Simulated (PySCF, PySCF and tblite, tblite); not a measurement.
# C6H12O2: conformers and averaged spectra, part 2 of 4

PySCF and tblite. Atoms count from 0. The steps go on from the part before.

### Step 10. Shieldings, conformer 1: PBE0/pcSseg-1

The job: settings as JSON, then the geometry in Å.

```
{"job": {"xc": "PBE0", "basis": "pcSseg-1", "kind": "nmr", "pop": true}, "charge": 0, "multiplicity": 1}
C     -2.577638     0.332352     0.444773
C     -1.458164    -0.423432    -0.256922
C     -0.067594    -0.162638     0.308502
C      0.389247     1.285387     0.146960
O      1.717556     1.448209     0.580027
C      2.582032     0.592047    -0.089955
O      2.275561    -0.747966     0.109648
C      0.982723    -1.052040    -0.351067
H     -2.589417     0.112696     1.524541
H     -3.560616     0.052703     0.037547
H     -2.477172     1.422683     0.330438
H     -1.461544    -0.177538    -1.334811
H     -1.659018    -1.507353    -0.198809
H     -0.059300    -0.390544     1.389310
H     -0.225066     1.978589     0.738530
H      0.296646     1.579610    -0.922188
H      3.590815     0.762948     0.308838
H      2.563273     0.821173    -1.182384
H      0.800347    -2.114527    -0.131371
H      0.932181    -0.923439    -1.454643
```

Output:

```text
coarse grid: 16128 points
cycle   1  E = -385.6324383400  dE =  1.075e+00  |g| = 7.382e-01  |ddm| = 3.812e+00
cycle   2  E = -385.5586526421  dE =  7.379e-02  |g| = 9.926e-01  |ddm| = 1.346e+00
cycle   3  E = -385.7340432005  dE = -1.754e-01  |g| = 8.137e-02  |ddm| = 8.359e-01
cycle   4  E = -385.7350542958  dE = -1.011e-03  |g| = 3.617e-02  |ddm| = 8.490e-02
cycle   5  E = -385.7353680467  dE = -3.138e-04  |g| = 6.772e-03  |ddm| = 3.899e-02
cycle   6  E = -385.7353781651  dE = -1.012e-05  |g| = 1.185e-03  |ddm| = 6.732e-03
cycle   7  E = -385.7353784625  dE = -2.973e-07  |g| = 3.678e-04  |ddm| = 1.157e-03
final grid: 154128 points
cycle   8  E = -385.8069634833  dE = -6.077e-05  |g| = 1.445e-02  |ddm| = 4.235e-02
cycle   9  E = -385.8069269006  dE =  3.658e-05  |g| = 2.034e-02  |ddm| = 2.295e-02
cycle  10  E = -385.8070035391  dE = -7.664e-05  |g| = 1.323e-03  |ddm| = 1.434e-02
cycle  11  E = -385.8070039268  dE = -3.877e-07  |g| = 2.448e-04  |ddm| = 1.514e-03
cycle  12  E = -385.8070039395  dE = -1.271e-08  |g| = 5.357e-05  |ddm| = 2.588e-04
cycle  13  E = -385.8070039401  dE = -5.824e-10  |g| = 1.665e-05  |ddm| = 6.901e-05
converged SCF energy = -385.8070039401

GIAO shielding tensors (ppm)
atom      isotropic    diamagn.    paramagn.     s11        s22        s33       span
  0 C      171.860     245.473     -73.613    158.971    171.345    185.263     26.293
  1 C      160.335     248.176     -87.841    150.542    156.347    174.117     23.575
  2 C      147.708     252.312    -104.604    131.314    143.851    167.959     36.645
  3 C      111.717     247.578    -135.861     83.319    102.833    148.999     65.680
  4 O      261.155     396.110    -134.955    178.660    276.108    328.697    150.037
  5 C       89.288     242.673    -153.385     68.135     89.778    109.951     41.816
  6 O      258.166     395.902    -137.736    181.181    275.962    317.355    136.174
  7 C      110.733     246.718    -135.985     86.186     96.834    149.179     62.993
  8 H       30.503      29.140       1.363     26.193     28.507     36.808     10.614
  9 H       30.232      27.157       3.075     25.552     27.346     37.798     12.247
 10 H       30.389      29.589       0.800     25.260     29.958     35.949     10.690
 11 H       30.678      32.045      -1.367     26.096     30.494     35.443      9.347
 12 H       30.354      31.547      -1.193     24.991     30.041     36.030     11.039
 13 H       29.775      33.948      -4.173     26.644     29.191     33.490      6.846
 14 H       27.134      31.207      -4.073     21.826     28.667     30.911      9.085
 15 H       28.425      31.873      -3.448     23.958     29.540     31.778      7.820
 16 H       26.333      26.757      -0.424     22.014     25.231     31.754      9.740
 17 H       26.980      28.940      -1.961     22.188     26.646     32.105      9.917
 18 H       27.453      30.494      -3.041     23.035     27.883     31.440      8.405
 19 H       28.376      31.512      -3.135     23.801     29.559     31.769      7.968
```

Wall time 25 s (1 thread of Arm Neoverse V2, shared host); peak memory 1 GiB.

In short: HOMO -7.54 eV, LUMO 1.36 eV; dipole 2.10 D.

### Step 11. Single-point energy, conformer 1: PBE0/def2-TZVP

Changed since step 10:

```diff
@@ -1,2 +1,2 @@
-{"job": {"xc": "PBE0", "basis": "pcSseg-1", "kind": "nmr", "pop": true}, "charge": 0, "multiplicity": 1}
+{"job": {"xc": "PBE0", "basis": "def2-TZVP", "kind": "sp"}, "charge": 0, "multiplicity": 1}
 C     -2.577638     0.332352     0.444773
```

Output:

```text
coarse grid: 16128 points
cycle   1  E = -385.8990562070  dE =  1.060e+00  |g| = 7.619e-01  |ddm| = 3.180e+00
cycle   2  E = -385.8038082189  dE =  9.525e-02  |g| = 1.068e+00  |ddm| = 1.769e+00
cycle   3  E = -386.0063602644  dE = -2.026e-01  |g| = 9.072e-02  |ddm| = 1.192e+00
cycle   4  E = -386.0075670770  dE = -1.207e-03  |g| = 4.334e-02  |ddm| = 8.994e-02
cycle   5  E = -386.0080109620  dE = -4.439e-04  |g| = 8.350e-03  |ddm| = 4.082e-02
cycle   6  E = -386.0080263899  dE = -1.543e-05  |g| = 1.429e-03  |ddm| = 7.776e-03
cycle   7  E = -386.0080268017  dE = -4.118e-07  |g| = 5.127e-04  |ddm| = 1.424e-03
final grid: 154128 points
cycle   8  E = -385.9962376105  dE = -1.409e-04  |g| = 1.428e-02  |ddm| = 1.526e-01
cycle   9  E = -385.9962033293  dE =  3.428e-05  |g| = 1.990e-02  |ddm| = 2.368e-02
cycle  10  E = -385.9962755631  dE = -7.223e-05  |g| = 1.610e-03  |ddm| = 1.271e-02
cycle  11  E = -385.9962760906  dE = -5.275e-07  |g| = 3.971e-04  |ddm| = 2.340e-03
cycle  12  E = -385.9962761255  dE = -3.495e-08  |g| = 8.935e-05  |ddm| = 6.575e-04
cycle  13  E = -385.9962761271  dE = -1.604e-09  |g| = 2.717e-05  |ddm| = 1.572e-04
cycle  14  E = -385.9962761273  dE = -1.340e-10  |g| = 9.475e-06  |ddm| = 3.391e-05
converged SCF energy = -385.9962761273
```

Wall time 26 s (1 thread of Arm Neoverse V2, shared host); peak memory 1.2 GiB.

This run: HOMO -7.54 eV, LUMO 1.10 eV; dipole 1.99 D.

### Step 12. Shieldings, conformer 2: PBE0/pcSseg-1

The job: settings as JSON, then the geometry in Å.

```
{"job": {"xc": "PBE0", "basis": "pcSseg-1", "kind": "nmr", "pop": false}, "charge": 0, "multiplicity": 1}
C      2.464452    -0.532766     0.247066
C      1.228044     0.252249     0.654836
C      0.208809     0.461987    -0.466034
C     -0.923275     1.388094    -0.021866
O     -1.732059     0.758157     0.944225
C     -2.262227    -0.430615     0.458021
O     -1.286584    -1.351286     0.094587
C     -0.450986    -0.841832    -0.918524
H      2.986163    -0.053252    -0.598084
H      2.221837    -1.563841    -0.054659
H      3.179821    -0.602460     1.080287
H      1.534951     1.243435     1.030407
H      0.719931    -0.246115     1.495436
H      0.711993     0.919696    -1.337171
H     -1.540436     1.676021    -0.899248
H     -0.535038     2.310269     0.435167
H     -2.915331    -0.214697    -0.421238
H     -2.858509    -0.880774     1.263070
H     -1.043397    -0.658510    -1.839617
H      0.286692    -1.623081    -1.149700
```

Output:

```text
coarse grid: 16128 points
cycle   1  E = -385.6289415776  dE =  1.072e+00  |g| = 7.487e-01  |ddm| = 3.801e+00
cycle   2  E = -385.5416681623  dE =  8.727e-02  |g| = 1.031e+00  |ddm| = 1.394e+00
cycle   3  E = -385.7345341077  dE = -1.929e-01  |g| = 7.798e-02  |ddm| = 8.898e-01
cycle   4  E = -385.7354640337  dE = -9.299e-04  |g| = 3.289e-02  |ddm| = 7.856e-02
cycle   5  E = -385.7357156061  dE = -2.516e-04  |g| = 7.718e-03  |ddm| = 3.520e-02
cycle   6  E = -385.7357285763  dE = -1.297e-05  |g| = 1.302e-03  |ddm| = 7.486e-03
cycle   7  E = -385.7357289410  dE = -3.648e-07  |g| = 3.471e-04  |ddm| = 1.252e-03
final grid: 154128 points
cycle   8  E = -385.8068974420  dE = -4.710e-05  |g| = 1.453e-02  |ddm| = 3.473e-02
cycle   9  E = -385.8068614282  dE =  3.601e-05  |g| = 2.033e-02  |ddm| = 2.245e-02
cycle  10  E = -385.8069380365  dE = -7.661e-05  |g| = 1.242e-03  |ddm| = 1.365e-02
cycle  11  E = -385.8069383786  dE = -3.420e-07  |g| = 2.167e-04  |ddm| = 1.341e-03
cycle  12  E = -385.8069383884  dE = -9.807e-09  |g| = 4.909e-05  |ddm| = 2.310e-04
cycle  13  E = -385.8069383888  dE = -4.497e-10  |g| = 2.023e-05  |ddm| = 5.972e-05
converged SCF energy = -385.8069383888

GIAO shielding tensors (ppm)
atom      isotropic    diamagn.    paramagn.     s11        s22        s33       span
  0 C      170.888     245.727     -74.839    158.148    168.664    185.853     27.705
  1 C      159.993     247.338     -87.345    139.891    167.869    172.218     32.326
  2 C      145.425     250.675    -105.249    128.095    144.848    163.333     35.237
  3 C      110.094     245.774    -135.680     91.064    102.778    136.439     45.375
  4 O      268.495     397.061    -128.566    186.757    291.006    327.722    140.965
  5 C       88.523     240.492    -151.970     66.285     89.104    110.179     43.894
  6 O      272.449     397.499    -125.050    190.398    297.605    329.343    138.946
  7 C      117.289     246.090    -128.801     90.704    105.291    155.873     65.168
  8 H       30.653      29.081       1.572     26.483     28.269     37.207     10.724
  9 H       30.114      29.878       0.236     25.155     29.535     35.651     10.496
 10 H       30.052      27.487       2.565     25.384     27.293     37.478     12.094
 11 H       30.172      31.659      -1.487     24.414     30.124     35.978     11.564
 12 H       28.888      31.519      -2.631     24.197     29.769     32.699      8.502
 13 H       30.839      33.928      -3.089     26.332     29.795     36.390     10.057
 14 H       27.601      30.697      -3.096     23.445     27.031     32.326      8.881
 15 H       27.578      30.297      -2.719     23.901     26.669     32.165      8.264
 16 H       26.794      28.218      -1.424     21.547     26.778     32.056     10.509
 17 H       26.344      27.220      -0.876     22.048     25.209     31.776      9.728
 18 H       27.852      31.137      -3.286     23.709     27.109     32.737      9.028
 19 H       27.262      31.025      -3.763     23.408     27.175     31.205      7.797
```

Run time: 24 s. Hardware: 1 thread of Arm Neoverse V2, shared host; peak memory 1.1 GiB.

Key values: HOMO -7.56 eV, LUMO 1.34 eV; dipole 1.85 D.

### Step 13. Single-point energy, conformer 2: PBE0/def2-TZVP

Changed since step 12:

```diff
@@ -1,2 +1,2 @@
-{"job": {"xc": "PBE0", "basis": "pcSseg-1", "kind": "nmr", "pop": false}, "charge": 0, "multiplicity": 1}
+{"job": {"xc": "PBE0", "basis": "def2-TZVP", "kind": "sp"}, "charge": 0, "multiplicity": 1}
 C      2.464452    -0.532766     0.247066
```

Output:

```text
coarse grid: 16128 points
cycle   1  E = -385.8938277505  dE =  1.059e+00  |g| = 7.743e-01  |ddm| = 3.190e+00
cycle   2  E = -385.7811707394  dE =  1.127e-01  |g| = 1.113e+00  |ddm| = 1.705e+00
cycle   3  E = -386.0056246635  dE = -2.245e-01  |g| = 8.679e-02  |ddm| = 1.181e+00
cycle   4  E = -386.0067582278  dE = -1.134e-03  |g| = 3.907e-02  |ddm| = 9.835e-02
cycle   5  E = -386.0071061277  dE = -3.479e-04  |g| = 9.391e-03  |ddm| = 3.783e-02
cycle   6  E = -386.0071254220  dE = -1.929e-05  |g| = 1.638e-03  |ddm| = 9.440e-03
cycle   7  E = -386.0071259812  dE = -5.592e-07  |g| = 5.259e-04  |ddm| = 1.808e-03
final grid: 154128 points
cycle   8  E = -385.9947958034  dE = -1.162e-04  |g| = 1.407e-02  |ddm| = 1.151e-01
cycle   9  E = -385.9947623813  dE =  3.342e-05  |g| = 1.960e-02  |ddm| = 2.147e-02
cycle  10  E = -385.9948328362  dE = -7.045e-05  |g| = 1.433e-03  |ddm| = 1.194e-02
cycle  11  E = -385.9948332412  dE = -4.050e-07  |g| = 3.834e-04  |ddm| = 1.731e-03
cycle  12  E = -385.9948332741  dE = -3.284e-08  |g| = 7.659e-05  |ddm| = 5.954e-04
cycle  13  E = -385.9948332752  dE = -1.125e-09  |g| = 2.598e-05  |ddm| = 1.088e-04
cycle  14  E = -385.9948332753  dE = -1.448e-10  |g| = 5.261e-06  |ddm| = 2.512e-05
converged SCF energy = -385.9948332753
```

It took 27 s on 1 thread of Arm Neoverse V2, shared host; peak memory 1.2 GiB.

In short: HOMO -7.55 eV, LUMO 1.13 eV; dipole 1.73 D.

### Step 14. Shieldings, conformer 3: PBE0/pcSseg-1

The job: settings as JSON, then the geometry in Å.

```
{"job": {"xc": "PBE0", "basis": "pcSseg-1", "kind": "nmr", "pop": false}, "charge": 0, "multiplicity": 1}
C      2.107823     0.739906    -0.602939
C      1.652631    -0.401812     0.298470
C      0.144516    -0.586432     0.456571
C     -0.582956    -0.908073    -0.845870
O     -1.961816    -1.069215    -0.615572
C     -2.512281     0.057624    -0.018195
O     -1.944631     0.351622     1.215232
C     -0.564581     0.602261     1.099332
H      3.206597     0.784634    -0.643834
H      1.757192     1.719670    -0.243195
H      1.750358     0.621322    -1.637608
H      2.088559    -0.264524     1.303507
H      2.076368    -1.349369    -0.077614
H     -0.027649    -1.446913     1.126367
H     -0.214441    -1.845686    -1.289485
H     -0.420336    -0.097792    -1.587121
H     -3.577521    -0.146855     0.150385
H     -2.399514     0.933983    -0.699799
H     -0.182131     0.796996     2.112875
H     -0.401338     1.519333     0.495456
```

Output:

```text
coarse grid: 16128 points
cycle   1  E = -385.6304644929  dE =  1.073e+00  |g| = 7.374e-01  |ddm| = 3.810e+00
cycle   2  E = -385.5587215675  dE =  7.174e-02  |g| = 9.873e-01  |ddm| = 1.322e+00
cycle   3  E = -385.7318366513  dE = -1.731e-01  |g| = 8.163e-02  |ddm| = 8.138e-01
cycle   4  E = -385.7328360038  dE = -9.994e-04  |g| = 3.686e-02  |ddm| = 8.268e-02
cycle   5  E = -385.7331615031  dE = -3.255e-04  |g| = 6.605e-03  |ddm| = 3.829e-02
cycle   6  E = -385.7331710273  dE = -9.524e-06  |g| = 1.032e-03  |ddm| = 6.473e-03
final grid: 154128 points
cycle   7  E = -385.8046105697  dE = -4.790e-05  |g| = 1.448e-02  |ddm| = 3.500e-02
cycle   8  E = -385.8045703544  dE =  4.022e-05  |g| = 2.076e-02  |ddm| = 2.337e-02
cycle   9  E = -385.8046506091  dE = -8.025e-05  |g| = 1.156e-03  |ddm| = 1.460e-02
cycle  10  E = -385.8046509068  dE = -2.977e-07  |g| = 2.345e-04  |ddm| = 1.323e-03
cycle  11  E = -385.8046509181  dE = -1.125e-08  |g| = 6.091e-05  |ddm| = 2.593e-04
cycle  12  E = -385.8046509189  dE = -7.665e-10  |g| = 1.848e-05  |ddm| = 8.185e-05
converged SCF energy = -385.8046509189

GIAO shielding tensors (ppm)
atom      isotropic    diamagn.    paramagn.     s11        s22        s33       span
  0 C      175.028     247.339     -72.311    169.012    172.027    184.046     15.034
  1 C      160.458     246.293     -85.835    153.589    155.872    171.914     18.325
  2 C      149.364     251.208    -101.844    134.879    141.202    172.012     37.134
  3 C      113.731     247.601    -133.870     94.110     96.699    150.385     56.274
  4 O      263.966     395.671    -131.704    184.462    289.563    317.874    133.412
  5 C       89.804     243.594    -153.790     68.252     90.882    110.278     42.025
  6 O      263.865     395.673    -131.808    184.496    289.378    317.720    133.223
  7 C      113.724     247.604    -133.880     94.105     96.640    150.428     56.323
  8 H       30.461      27.525       2.936     25.771     27.558     38.054     12.283
  9 H       30.545      30.280       0.264     25.499     30.135     36.000     10.500
 10 H       30.543      30.270       0.273     25.501     30.124     36.006     10.505
 11 H       30.003      30.580      -0.577     25.006     28.940     36.063     11.058
 12 H       29.994      30.575      -0.581     24.989     28.931     36.063     11.074
 13 H       29.528      32.878      -3.350     25.790     28.668     34.126      8.336
 14 H       27.486      30.600      -3.114     22.848     27.978     31.632      8.784
 15 H       27.879      31.877      -3.998     22.606     29.345     31.685      9.079
 16 H       26.398      26.819      -0.421     22.074     25.314     31.805      9.730
 17 H       26.988      29.381      -2.392     22.338     26.661     31.966      9.628
 18 H       27.492      30.597      -3.105     22.855     27.979     31.642      8.788
 19 H       27.881      31.866      -3.986     22.623     29.356     31.664      9.041
```

Run time: 23 s. Hardware: 1 thread of Arm Neoverse V2, shared host; peak memory 1.1 GiB.

Key values: HOMO -7.50 eV, LUMO 1.30 eV; dipole 2.16 D.

### Step 15. Single-point energy, conformer 3: PBE0/def2-TZVP

Changed since step 14:

```diff
@@ -1,2 +1,2 @@
-{"job": {"xc": "PBE0", "basis": "pcSseg-1", "kind": "nmr", "pop": false}, "charge": 0, "multiplicity": 1}
+{"job": {"xc": "PBE0", "basis": "def2-TZVP", "kind": "sp"}, "charge": 0, "multiplicity": 1}
 C      2.107823     0.739906    -0.602939
```

Output:

```text
coarse grid: 16128 points
cycle   1  E = -385.8965382795  dE =  1.058e+00  |g| = 7.615e-01  |ddm| = 3.184e+00
cycle   2  E = -385.8036739017  dE =  9.286e-02  |g| = 1.062e+00  |ddm| = 1.758e+00
cycle   3  E = -386.0037143273  dE = -2.000e-01  |g| = 9.104e-02  |ddm| = 1.181e+00
cycle   4  E = -386.0048932052  dE = -1.179e-03  |g| = 4.449e-02  |ddm| = 8.882e-02
cycle   5  E = -386.0053617977  dE = -4.686e-04  |g| = 7.988e-03  |ddm| = 4.126e-02
cycle   6  E = -386.0053756708  dE = -1.387e-05  |g| = 1.266e-03  |ddm| = 7.085e-03
cycle   7  E = -386.0053759922  dE = -3.214e-07  |g| = 4.913e-04  |ddm| = 1.320e-03
final grid: 154128 points
cycle   8  E = -385.9937562566  dE = -1.179e-04  |g| = 1.416e-02  |ddm| = 1.395e-01
cycle   9  E = -385.9937210364  dE =  3.522e-05  |g| = 1.991e-02  |ddm| = 2.158e-02
cycle  10  E = -385.9937933276  dE = -7.229e-05  |g| = 1.567e-03  |ddm| = 1.223e-02
cycle  11  E = -385.9937938346  dE = -5.071e-07  |g| = 3.667e-04  |ddm| = 2.080e-03
cycle  12  E = -385.9937938630  dE = -2.834e-08  |g| = 1.041e-04  |ddm| = 5.345e-04
cycle  13  E = -385.9937938653  dE = -2.286e-09  |g| = 2.645e-05  |ddm| = 1.448e-04
cycle  14  E = -385.9937938654  dE = -1.266e-10  |g| = 1.041e-05  |ddm| = 3.481e-05
converged SCF energy = -385.9937938654
```

Wall time 27 s (1 thread of Arm Neoverse V2, shared host); peak memory 1.2 GiB.

This run: HOMO -7.50 eV, LUMO 1.06 eV; dipole 2.03 D.

### Step 16. Shieldings, conformer 4: PBE0/pcSseg-1

The job: settings as JSON, then the geometry in Å.

```
{"job": {"xc": "PBE0", "basis": "pcSseg-1", "kind": "nmr", "pop": false}, "charge": 0, "multiplicity": 1}
C     -1.609342     1.002741     0.815713
C     -1.636738    -0.088767    -0.245578
C     -0.285469    -0.671544    -0.673783
C      0.484568    -1.354188     0.458688
O      1.109320    -0.418764     1.307705
C      1.945787     0.432587     0.597171
O      1.269010     1.177714    -0.360083
C      0.655826     0.347448    -1.319250
H     -2.631594     1.343535     1.041654
H     -1.021022     1.870341     0.485140
H     -1.150694     0.644703     1.748455
H     -2.138647     0.295593    -1.151725
H     -2.266243    -0.925050     0.107199
H     -0.493946    -1.444759    -1.434579
H      1.252066    -2.031459     0.027414
H     -0.182527    -1.963067     1.087159
H      2.752922    -0.161473     0.105512
H      2.387015     1.137348     1.314453
H      1.438200    -0.188103    -1.897987
H      0.116361     1.005843    -2.016316
```

Output:

```text
coarse grid: 16128 points
cycle   1  E = -385.6267880496  dE =  1.066e+00  |g| = 7.500e-01  |ddm| = 3.795e+00
cycle   2  E = -385.5349664198  dE =  9.182e-02  |g| = 1.042e+00  |ddm| = 1.412e+00
cycle   3  E = -385.7328571895  dE = -1.979e-01  |g| = 7.794e-02  |ddm| = 9.103e-01
cycle   4  E = -385.7338134127  dE = -9.562e-04  |g| = 3.069e-02  |ddm| = 7.650e-02
cycle   5  E = -385.7340257011  dE = -2.123e-04  |g| = 8.766e-03  |ddm| = 3.318e-02
cycle   6  E = -385.7340423609  dE = -1.666e-05  |g| = 1.302e-03  |ddm| = 8.378e-03
cycle   7  E = -385.7340427288  dE = -3.679e-07  |g| = 3.556e-04  |ddm| = 1.323e-03
final grid: 154128 points
cycle   8  E = -385.8050093383  dE = -4.725e-05  |g| = 1.449e-02  |ddm| = 3.774e-02
cycle   9  E = -385.8049723568  dE =  3.698e-05  |g| = 2.042e-02  |ddm| = 2.200e-02
cycle  10  E = -385.8050493987  dE = -7.704e-05  |g| = 1.115e-03  |ddm| = 1.333e-02
cycle  11  E = -385.8050496679  dE = -2.692e-07  |g| = 2.665e-04  |ddm| = 1.261e-03
cycle  12  E = -385.8050496831  dE = -1.513e-08  |g| = 5.044e-05  |ddm| = 2.757e-04
cycle  13  E = -385.8050496835  dE = -4.742e-10  |g| = 1.836e-05  |ddm| = 5.868e-05
converged SCF energy = -385.8050496835

GIAO shielding tensors (ppm)
atom      isotropic    diamagn.    paramagn.     s11        s22        s33       span
  0 C      169.631     247.383     -77.753    160.785    169.812    178.295     17.511
  1 C      151.638     245.511     -93.873    136.958    150.970    166.986     30.028
  2 C      149.136     250.318    -101.182    139.666    142.232    165.510     25.845
  3 C      112.121     244.565    -132.443     90.471    102.134    143.759     53.288
  4 O      262.792     397.331    -134.539    176.601    280.199    331.576    154.975
  5 C       89.635     240.947    -151.312     68.011     90.814    110.081     42.070
  6 O      262.735     397.320    -134.585    176.591    280.099    331.515    154.924
  7 C      111.984     244.569    -132.585     90.432    102.119    143.400     52.967
  8 H       30.306      28.108       2.199     25.674     27.354     37.892     12.217
  9 H       29.641      30.498      -0.856     24.821     29.978     34.125      9.305
 10 H       29.646      30.492      -0.846     24.841     29.965     34.131      9.291
 11 H       29.658      30.531      -0.873     25.141     28.220     35.613     10.471
 12 H       29.661      30.529      -0.868     25.130     28.223     35.629     10.498
 13 H       30.520      32.806      -2.287     25.432     29.322     36.806     11.374
 14 H       27.534      30.220      -2.686     22.849     27.112     32.642      9.793
 15 H       27.385      30.179      -2.794     24.088     26.299     31.767      7.678
 16 H       26.793      28.345      -1.551     21.650     26.720     32.009     10.359
 17 H       26.347      27.639      -1.292     22.248     25.148     31.645      9.397
 18 H       27.534      30.221      -2.687     22.851     27.116     32.635      9.785
 19 H       27.388      30.173      -2.785     24.079     26.314     31.771      7.692
```

Wall time 24 s (1 thread of Arm Neoverse V2, shared host); peak memory 1.1 GiB.

In short: HOMO -7.50 eV, LUMO 1.21 eV; dipole 1.94 D.

[end of part 2 of 4]
